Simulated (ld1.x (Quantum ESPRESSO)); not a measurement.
# A PAW potential for Au, from input to tests

Aim: build the potential from the settings below, then test how well it stands in for the atom: other configurations, scattering, ghost states and the plane-wave cutoff that it needs.

Program: ld1.x (Quantum ESPRESSO) 7.5. Reference atom: LDA (PZ), scalar-relativistic, spherical and spin-unpolarised. All values are calculated.

## (1) Settings

Typed settings, in words:

```json
{
  "element": "gold (Au, Z = 79)",
  "type": "PAW",
  "frozen core": "[Kr] 4d10 4f14",
  "valence charge": "19",
  "reference configuration": "5s2 5p6 5d10 6s0 6p0 (charge +1)",
  "partial waves": "5s (bound): rcut 1.50, rcutus 1.85 bohr; 6s (bound, empty): rcut 1.50, rcutus 1.85 bohr; 5p (bound): rcut 1.40, rcutus 1.85 bohr; 6p (bound, empty): rcut 1.40, rcutus 1.85 bohr; 5d (bound): rcut 2.05, rcutus 2.50 bohr; 5d channel at -0.35 Ry: rcut 2.05, rcutus 2.50 bohr",
  "local potential": "all-electron potential smoothed inside 1.70 bohr (lloc = -1)",
  "core correction": "Bessel-smoothed model core, default radius (core density twice the valence density)",
  "augmentation charge": "BESSEL, radius 1.15 bohr"
}
```

An earlier all-electron run gives the scale for the radii.

All-electron outer shells of the reference configuration (LDA (PZ), scalar-relativistic, ld1.x):

| shell | level (eV) | outermost node (bohr) | outermost maximum (bohr) |
| --- | --- | --- | --- |
| 4d | -334.40 | 0.20 | 0.41 |
| 5s | -117.35 | 0.48 | 0.84 |
| 4f | -90.12 | – | 0.37 |
| 5p | -68.67 | 0.52 | 0.96 |
| 5d | -15.62 | 0.56 | 1.21 |
| 6s | -13.60 | 1.11 | 2.24 |
| 6p | -6.89 | 1.31 | 2.98 |

## (2) The generation run

Contents of Au.in:

```
 &input
   title='Au', zed=79., rel=1, dft='PZ', iswitch=3,
   config='[Xe] 4f14 5d10 6s0 6p0',
   nld=3, rlderiv=2.70, eminld=-11.0, emaxld=5.0, deld=0.04
 /
 &inputp
   pseudotype=3, lpaw=.true., tm=.true., lloc=-1, rcloc=1.70,
   nlcc=.true., new_core_ps=.true.,
   which_augfun='BESSEL', rmatch_augfun=1.15,
   file_pseudopw='Au.UPF', file_wfcaegen='ae.wfc', file_wfcncgen='nc.wfc', file_beta='beta', file_chi='chi', file_wfcusgen='us.wfc'
 /
6
5S  1  0   2.00   0.00  1.50  1.85  0.0
6S  2  0   0.00   0.00  1.50  1.85  0.0
5P  2  1   6.00   0.00  1.40  1.85  0.0
6P  3  1   0.00   0.00  1.40  1.85  0.0
5D  3  2  10.00   0.00  2.05  2.50  0.0
5D  3  2   0.00  -0.35  2.05  2.50  0.0
 &test
   configts(1)='5s2 5p6 5d10 6s0 6p0'
 /
```

Command:

```console
$ ld1.x < Au.in > Au.out
```

The output, Au.out (without the banner and most projector matrices):

```text
     Program LD1 v.7.5
     --------------------------- All-electron run ----------------------------

     Au
     scalar relativistic calculation

     atomic number is 79.00
     dft =PZ   lsd =0 sic =0 latt =0  beta=0.20 tr2=1.0E-14
     Exchange-correlation= PZ
                           (   1   1   0   0   0   0   0)
     mesh =1279 r(mesh) = 100.03820 a.u. xmin = -7.00 dx = 0.01250
     1 Ry =  13.60569312 eV, c = 137.03599908

     n l     nl                  e(Ry)          e(Ha)          e(eV)
     1 0     1S 1( 2.00)     -5933.7095     -2966.8547    -80732.2305
     2 0     2S 1( 2.00)     -1047.5413      -523.7706    -14252.5248
     2 1     2P 1( 6.00)      -905.9376      -452.9688    -12325.9094
     3 0     3S 1( 2.00)      -247.7008      -123.8504     -3370.1413
     3 1     3P 1( 6.00)      -206.6399      -103.3199     -2811.4787
     4 0     4S 1( 2.00)       -54.2063       -27.1031      -737.5139
     4 1     4P 1( 6.00)       -40.7398       -20.3699      -554.2931
     3 2     3D 1(10.00)      -162.7333       -81.3667     -2214.0997
     5 0     5S 1( 2.00)        -8.6250        -4.3125      -117.3488
     5 1     5P 1( 6.00)        -5.0474        -2.5237       -68.6729
     4 2     4D 1(10.00)       -24.5782       -12.2891      -334.4034
     4 3     4F 1(14.00)        -6.6237        -3.3119       -90.1206
     5 2     5D 1(10.00)        -1.1481        -0.5740       -15.6201
     6 0     6S 1( 0.00)        -0.9998        -0.4999       -13.6028
     6 1     6P 1( 0.00)        -0.5063        -0.2532        -6.8891

     final scf error:  6.4E-15 reached in  28 iterations

     Etot =  -38002.022189 Ry,  -19001.011095 Ha, -517043.851962 eV

     Ekin =   42520.000340 Ry,   21260.000170 Ha,  578514.076217 eV
     Encl =  -94540.134968 Ry,  -47270.067484 Ha,-1286284.064182 eV
     Eh   =   14721.301803 Ry,    7360.650901 Ha,  200293.514699 eV
     Exc  =    -703.189364 Ry,    -351.594682 Ha,   -9567.378696 eV

     normalization and overlap integrals

     s(1S/1S) =  1.000000  <r> =   0.0169  <r2> =    0.0004  r(max) =   0.0104
     s(2S/2S) =  1.000000  <r> =   0.0712  <r2> =    0.0060  r(max) =   0.0604
     s(2P/2P) =  1.000000  <r> =   0.0643  <r2> =    0.0050  r(max) =   0.0501
     s(3S/3S) =  1.000000  <r> =   0.1840  <r2> =    0.0387  r(max) =   0.1704
     s(3P/3P) =  1.000000  <r> =   0.1852  <r2> =    0.0398  r(max) =   0.1683
     s(4S/4S) =  1.000000  <r> =   0.4073  <r2> =    0.1872  r(max) =   0.3841
     s(4P/4P) =  1.000000  <r> =   0.4339  <r2> =    0.2140  r(max) =   0.4038
     s(3D/3D) =  1.000000  <r> =   0.1677  <r2> =    0.0329  r(max) =   0.1378
     s(5S/5S) =  1.000000  <r> =   0.9261  <r2> =    0.9629  r(max) =   0.8441
     s(5P/5P) =  1.000000  <r> =   1.0724  <r2> =    1.3027  r(max) =   0.9565
     s(4D/4D) =  1.000000  <r> =   0.4586  <r2> =    0.2431  r(max) =   0.4088
     s(4F/4F) =  1.000000  <r> =   0.4987  <r2> =    0.3017  r(max) =   0.3746
     s(5D/5D) =  1.000000  <r> =   1.5769  <r2> =    2.9635  r(max) =   1.2129
     s(6S/6S) =  1.000000  <r> =   2.6140  <r2> =    7.7342  r(max) =   2.2379
     s(6P/6P) =  1.000000  <r> =   3.5560  <r2> =   14.4383  r(max) =   2.9834

     ------------------------ End of All-electron run ------------------------

     --------------------- Generating PAW atomic setup --------------------

      Generating local potential from pseudized AE potential:
      Matching radius rcloc =   1.7000

      Local pseudo, rcloc= 1.700 Estimated cut-off energy=     8.52 Ry

      Computing core charge for nlcc:

       r > 0.74 : true rho core
      Core charge pseudized with two Bessel functions
      Integrated core pseudo-charge :  32.04
      Wfc-us  5S rcutus= 1.832  Estimated cut-off energy=    17.46 Ry
      Wfc-us  6S rcutus= 1.832  Estimated cut-off energy=    35.47 Ry
      Wfc-us  5P rcutus= 1.832  Estimated cut-off energy=    25.97 Ry
      Wfc-us  6P rcutus= 1.832  Estimated cut-off energy=    48.40 Ry
      Wfc-us  5D rcutus= 2.473  Estimated cut-off energy=    19.51 Ry
      Wfc-us  5D rcutus= 2.473  Estimated cut-off energy=    32.58 Ry

     Required augmentation: BESSEL   radius:    1.150000
     Suggested rho cutoff for augmentation:  74.58 Ry

     Estimated PAW energy = -940.757721 Ryd

     The PAW screened D coefficients
     0.35789     5.57262     0.00000     0.00000     0.00000     0.00000
     5.57262     4.69513     0.00000     0.00000     0.00000     0.00000
     0.00000     0.00000    -1.62319     1.14489     0.00000     0.00000
     0.00000     0.00000     1.14489     0.40205     0.00000     0.00000
     0.00000     0.00000     0.00000     0.00000    -0.81184    -0.21270
     0.00000     0.00000     0.00000     0.00000    -0.21270    -0.21929

     The PAW descreened D coefficients (US)
     4.64166    -0.96857     0.00000     0.00000     0.00000     0.00000
    -0.96857    -3.01020     0.00000     0.00000     0.00000     0.00000
     0.00000     0.00000     4.50091    -2.06138     0.00000     0.00000
     0.00000     0.00000    -2.06138    -3.21968     0.00000     0.00000
     0.00000     0.00000     0.00000     0.00000     9.15556     2.85563
     0.00000     0.00000     0.00000     0.00000     2.85563    -1.11463

     ------------------- End of pseudopotential generation -------------------

     [... the all-electron block is printed once more ...]


     Computing logarithmic derivative in   2.71644
     Computing logarithmic derivative in   2.71644
     Computing the partial wave expansion
     R is outside the sphere for l=    0 j= 0.00
     R is outside the sphere for l=    0 j= 0.00
     R is outside the sphere for l=    1 j= 0.00
     R is outside the sphere for l=    1 j= 0.00
     R is outside the sphere for l=    2 j= 0.00
     R is outside the sphere for l=    2 j= 0.00

     ---------------------- Testing the pseudopotential ----------------------

     Au
     scalar relativistic calculation

     atomic number is 79.00   valence charge is 19.00
     dft = SLA  PZ   NOGX NOGC   lsd =0 sic =0 latt =0  beta=0.20 tr2=1.0E-14
     mesh =1279 r(mesh) = 100.03820 xmin = -7.00 dx = 0.01250

     n l     nl             e AE (Ry)        e PS (Ry)    De AE-PS (Ry)
     1 0     5S   1( 2.00)       -8.62498       -8.62497       -0.00000
     2 1     5P   1( 6.00)       -5.04736       -5.04736       -0.00000
     3 2     5D   1(10.00)       -1.14806       -1.14806        0.00000
     2 0     6S   1( 0.00)       -0.99979       -0.99979        0.00000
     3 1     6P   1( 0.00)       -0.50634       -0.50633       -0.00000

     eps = 8.4E-15  iter = 13

     Etot =  -38002.022189 Ry,  -19001.011095 Ha, -517043.851962 eV
     Etotps =  -940.757714 Ry,    -470.378857 Ha,  -12799.660759 eV

     Ekin =     463.302765 Ry,     231.651383 Ha,    6303.555247 eV
     Encl =    -922.789949 Ry,    -461.394975 Ha,  -12555.196868 eV
     Ehrt =     221.918836 Ry,     110.959418 Ha,    3019.359580 eV
     Ecxc =    -703.189366 Ry,    -351.594683 Ha,   -9567.378718 eV
     (Ecc =    -144.174255 Ry,     -72.087127 Ha,   -1961.590668 eV)

     ---------------------- End of pseudopotential test ----------------------
```

Run time: 1.7 s. Hardware: 1 thread, shared host. (Generation and the later configuration tests together.)

Partial waves on a coarse radial grid (AE all-electron, PS pseudo):

| r (bohr) | 6s AE | 6s PS |
| --- | --- | --- |
| 0.125 | 0.1463 | 0.3798 |
| 0.250 | -0.1322 | 0.7044 |
| 0.375 | -0.1748 | 0.9290 |
| 0.500 | 0.0750 | 1.0277 |
| 0.625 | 0.2799 | 0.9969 |
| 0.750 | 0.3375 | 0.8543 |
| 0.875 | 0.2730 | 0.6333 |
| 1.000 | 0.1387 | 0.3743 |
| 1.125 | -0.0218 | 0.1156 |
| 1.250 | -0.1805 | -0.1137 |
| 1.375 | -0.3225 | -0.2987 |
| 1.500 | -0.4415 | -0.4370 |
| 1.625 | -0.5358 | -0.5362 |
| 1.750 | -0.6069 | -0.6070 |
| 1.875 | -0.6570 | -0.6570 |
| 2.000 | -0.6890 | -0.6890 |
| 2.125 | -0.7057 | -0.7057 |
| 2.250 | -0.7098 | -0.7098 |
| 2.375 | -0.7038 | -0.7038 |
| 2.500 | -0.6898 | -0.6898 |
| 2.625 | -0.6696 | -0.6696 |
| 2.750 | -0.6447 | -0.6447 |
| 2.875 | -0.6165 | -0.6165 |
| 3.000 | -0.5859 | -0.5859 |
| 3.125 | -0.5540 | -0.5540 |
| 3.250 | -0.5214 | -0.5214 |

## (3) Testing the new file in other configurations

Contents of Au.test.in:

```
 &input
   title='Au', zed=79., rel=1, dft='PZ', iswitch=2,
   config='[Xe] 4f14 5d10 6s0 6p0'
 /
 &test
   file_pseudo='Au.UPF', nconf=10,
   configts(1)='5s2 5p6 5d10 6s0 6p0',
   configts(2)='5s2 5p6 5d10 6s1 6p0',
   configts(3)='5s2 5p6 5d9 6s0 6p0',
   configts(4)='5s2 5p6 5d8 6s0 6p0',
   configts(5)='5s2 5p6 5d7 6s0 6p0',
   configts(6)='5s2 5p6 5d9 6s1 6p1',
   configts(7)='5s2 5p6 5d10 6s0.5 6p0',
   configts(8)='5s2 5p6 5d9 6s2 6p0',
   configts(9)='5s2 5p6 5d10 6s1 6p0', lsdts(9)=1,
   configts(10)='5s2 5p6 5d9 6s0 6p0', lsdts(10)=1
 /
```

Command:

```console
$ ld1.x < Au.test.in > Au.test.out
```

Au.test.out, the pseudopotential blocks:

```text
     ---------------------- Testing the pseudopotential ----------------------

     Au
     scalar relativistic calculation

     atomic number is 79.00   valence charge is 19.00
     dft =SLA  PZ   NOGX NOGC   lsd =0 sic =0 latt =0  beta=0.20 tr2=1.0E-14
     mesh =1279 r(mesh) = 100.03820 xmin = -7.00 dx = 0.01250

     n l     nl             e AE (Ry)        e PS (Ry)    De AE-PS (Ry)
     1 0     5S   1( 2.00)       -8.62498       -8.62497       -0.00000
     2 1     5P   1( 6.00)       -5.04736       -5.04736       -0.00000
     3 2     5D   1(10.00)       -1.14806       -1.14806        0.00000
     2 0     6S   1( 0.00)       -0.99979       -0.99979        0.00000
     3 1     6P   1( 0.00)       -0.50634       -0.50633       -0.00000

     eps = 9.6E-16  iter = 12

     Etot =  -38002.022189 Ry,  -19001.011095 Ha, -517043.851962 eV
     Etotps =  -940.757714 Ry,    -470.378857 Ha,  -12799.660761 eV

     Ekin =     463.302775 Ry,     231.651388 Ha,    6303.555383 eV
     Encl =    -922.789961 Ry,    -461.394980 Ha,  -12555.197020 eV
     Ehrt =     221.918837 Ry,     110.959419 Ha,    3019.359595 eV
     Ecxc =    -703.189366 Ry,    -351.594683 Ha,   -9567.378720 eV
     (Ecc =    -144.174255 Ry,     -72.087127 Ha,   -1961.590668 eV)

     ---------------------- End of pseudopotential test ----------------------
```

9 tests gave no usable energy difference (5s2 5p6 5d10 6s1 6p0; 5s2 5p6 5d9 6s0 6p0; 5s2 5p6 5d8 6s0 6p0; 5s2 5p6 5d7 6s0 6p0; others); the test run stopped with "negative rho".

## (4) Logarithmic derivatives

Taken from the files of the generation run. The phase is arctan(r·u′/u) with u = r·R, unwrapped, with energies in Ry. A pole is an energy at which the radial function vanishes at the test radius. The pseudo phase is shifted by a multiple of π to meet the all-electron one at the reference energy. Levels narrower than the energy grid can be missing from the poles. n/a: a narrow level or a reset projector energy made the automatic matching unsafe. Left out: p, d, where the overlap operator is not positive , so their phases aren't trusted. The last column is the largest difference on the grid between −1 and +1 Ry.

| channel | radius (bohr) | reference (Ry) | poles AE | poles PS | window around the reference with phases within 0.05 rad (Ry) | largest difference near zero (rad) |
| --- | --- | --- | --- | --- | --- | --- |
| s | 2.72 | -1.00 | 0.57 | 0.57 | n/a | n/a |

Phases (rad) along the scan:

| E (Ry) | s AE | s PS |
| --- | --- | --- |
| -11.00 | 1.452 | 1.452 |
| -10.52 | 1.448 | 1.448 |
| -10.04 | 1.445 | 1.445 |
| -9.56 | 1.441 | 1.441 |
| -9.08 | 1.436 | 1.436 |
| -8.60 | -1.684 | -1.684 |
| -8.12 | -1.712 | -1.712 |
| -7.64 | -1.718 | -1.718 |
| -7.16 | -1.725 | -1.725 |
| -6.68 | -1.732 | -1.732 |
| -6.20 | -1.741 | -1.741 |
| -5.72 | -1.750 | -1.750 |
| -5.24 | -1.762 | -1.762 |
| -4.76 | -1.776 | -1.776 |
| -4.28 | -1.794 | -1.794 |
| -3.80 | -1.818 | -1.818 |
| -3.32 | -1.851 | -1.851 |
| -2.84 | -1.900 | -1.900 |
| -2.36 | -1.986 | -1.986 |
| -1.88 | -2.171 | -2.170 |
| -1.40 | -2.760 | -2.760 |
| -0.92 | -3.997 | -3.997 |
| -0.44 | -4.460 | -4.460 |
| 0.04 | -4.621 | -4.621 |
| 0.52 | -4.706 | -4.706 |
| 1.00 | -4.765 | -4.764 |
| 1.48 | -4.814 | -4.813 |
| 1.96 | -4.864 | -4.862 |
| 2.44 | -4.925 | -4.921 |
| 2.92 | -5.013 | -5.004 |
| 3.40 | -5.172 | -5.148 |
| 3.88 | -5.556 | -5.476 |
| 4.36 | -6.538 | -6.346 |
| 4.84 | -7.265 | -7.174 |

## (5) Cutoff and ghost test in a Bessel basis

A separate test, outside the generator: the pseudo-atom's Hamiltonian at the reference potential is diagonalised in spherical Bessel functions j_l(qr) that vanish at 20 bohr, with q² up to the cutoff.

No cutoffs are read. The overlap operator is not positive in p, d (lowest eigenvalue -1.867), so the test is not defined there. The ghost test is not conclusive.

## (6) Summary of results

| quantity | value |
| --- | --- |
| cutoffs | not determined |
| bound ghosts | not determined |
| configuration tests | no usable energy difference |
| lowest eigenvalue of the overlap (Bessel basis) | -1.867 (p) |

The overlap operator is not positive definite in p, d, so a plane-wave run would break down once the basis is large enough. The test run broke off, so later configurations gave nothing; no test gave an energy difference. No cutoffs are read. Ghosts could not be judged. These are tests on the free atom; a crystal test is still owed.
